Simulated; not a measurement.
**NClO (nitrosyl chloride) at CCSDTQ/STO-3G**

Aim: the electronic atomisation energy of NClO (nitrosyl chloride) at CCSDTQ/STO-3G, from 4 runs. 

The calculation is run with an electronic-structure code.

51 further runs of the same task are left out: 3 that didn't finish, 48 set aside as unsound or not needed.

**1. The molecule**

NClO: 3 atoms, total charge 0, spin state singlet. SMILES: `O=NCl`. The coordinates come from a GFN2-xTB relaxation.

Bond lengths: O1–N2 1.163 Å, N2–Cl3 1.793 Å. Angles: O1–N2–Cl3 115.6°.

**2. The energy at CCSDTQ/STO-3G**

in.yaml reads:

```yaml
crystal:
  periodic: [false, false, false]
  atoms:
    - {symbol: O, position_ang: [0.995450, -0.326040, 0.512650]}
    - {symbol: N, position_ang: [0.005860, -0.551390, -0.056070]}
    - {symbol: Cl, position_ang: [-1.001310, 0.877440, -0.456580]}
basis:
  gaussian:
    orbitals: STO-3G
correlation:
  method: ccsdtq
  frozen_orbitals: {Cl: 5, "N": 1, O: 1}
accuracy: high
scf:
  omitted_lower_state_checks: [cluster_reference, increment]
```

Run with:

```console
$ dft run in.yaml --threads 1 --pin off --max-ram 2610MiB --events-out events.jsonl --progress --plain --runs-dir runs
```

The program printed:

```text
Warning: RAYON_NUM_THREADS=1 ignored (pool sized by the plan → 1); use --threads N
[... 12 lines left out ...]
7 core orbitals not correlated: weight in the atoms' cores, before any rotation towards them, 1.000 or more for the frozen orbitals, at most 0.000 for the correlated occupied ones
[... 32 lines left out ...]
Total energy: -15843.43022237 eV, -582.2353216094 hartree
Checks for a lower state left out: cluster_reference, increment
```

It took 13 s on 1 thread of Arm Neoverse V1, shared host; peak memory 0.49 GiB.

**3. The Cl atom at the same level**

run.yaml reads:

```yaml
crystal:
  periodic: [false, false, false]
  atoms:
    - {symbol: Cl, position_ang: [0.000000, 0.000000, 0.000000]}
basis:
  gaussian: {orbitals: STO-3G}
magnetization: {spin_polarized: true, initial_magnetization: 1}
correlation: {method: ccsdtq, frozen_orbitals: {Cl: 5}}
accuracy: high
scf: {omitted_lower_state_checks: [cluster_reference, increment]}
```

Run the same way, it converges to -454.54219 Eh (log not shown).

**4. The N atom at the same level**

run.yaml reads:

```yaml
crystal:
  periodic: [false, false, false]
  atoms:
    - {symbol: N, position_ang: [0.000000, 0.000000, 0.000000]}
basis:
  gaussian: {orbitals: STO-3G}
magnetization: {spin_polarized: true, initial_magnetization: 3}
correlation: {method: ccsdtq, frozen_orbitals: {"N": 1}}
accuracy: high
scf: {omitted_lower_state_checks: [cluster_reference, increment]}
```

Run the same way, it converges to -53.71901 Eh (log not shown).

**5. The O atom, same level**

molecule.yaml reads:

```yaml
crystal:
  periodic: [false, false, false]
  atoms:
    - {symbol: O, position_ang: [0.000000, 0.000000, 0.000000]}
basis:
  gaussian: {orbitals: STO-3G}
magnetization: {spin_polarized: true, initial_magnetization: 2}
correlation: {method: ccsdtq, frozen_orbitals: {O: 1}}
accuracy: high
scf: {omitted_lower_state_checks: [cluster_reference, increment]}
```

Run the same way, it converges to -73.80415 Eh (log not shown).

**6. What came out**

Level: CCSDTQ/STO-3G, 7 core orbitals frozen.

| quantity | value |
| --- | --- |
| molecule: total energy | -582.23532 Eh |
| molecule: correlation energy (7 core orbitals frozen) | -168.8 mEh |
| molecule: T1 diagnostic | 0.020 |
| Cl atom: total energy | -454.54219 Eh |
| Cl atom: correlation energy (5 core orbitals frozen) | 0.0 mEh |
| Cl atom: ⟨S²⟩ of the reference determinant | 0.750 |
| Cl atom: T1 diagnostic | 0.000 |
| N atom: total energy | -53.71901 Eh |
| N atom: correlation energy (1 core orbital frozen) | 0.0 mEh |
| N atom: ⟨S²⟩ of the reference determinant | 3.750 |
| N atom: T1 diagnostic | 0.000 |
| O atom: total energy | -73.80415 Eh |
| O atom: correlation energy (1 core orbital frozen) | 0.0 mEh |
| O atom: ⟨S²⟩ of the reference determinant | 2.000 |
| O atom: T1 diagnostic | 0.000 |
| electronic atomisation energy | 4.625 eV |

**Reading.** Taking the molecule apart into free atoms costs 4.63 eV (446 kJ/mol), before zero-point energy and without spin-orbit coupling. In a minimal basis such a difference can be off by several eV, whatever the method. The restricted solution (molecule) is unstable to spin breaking: an unrestricted one lies lower.
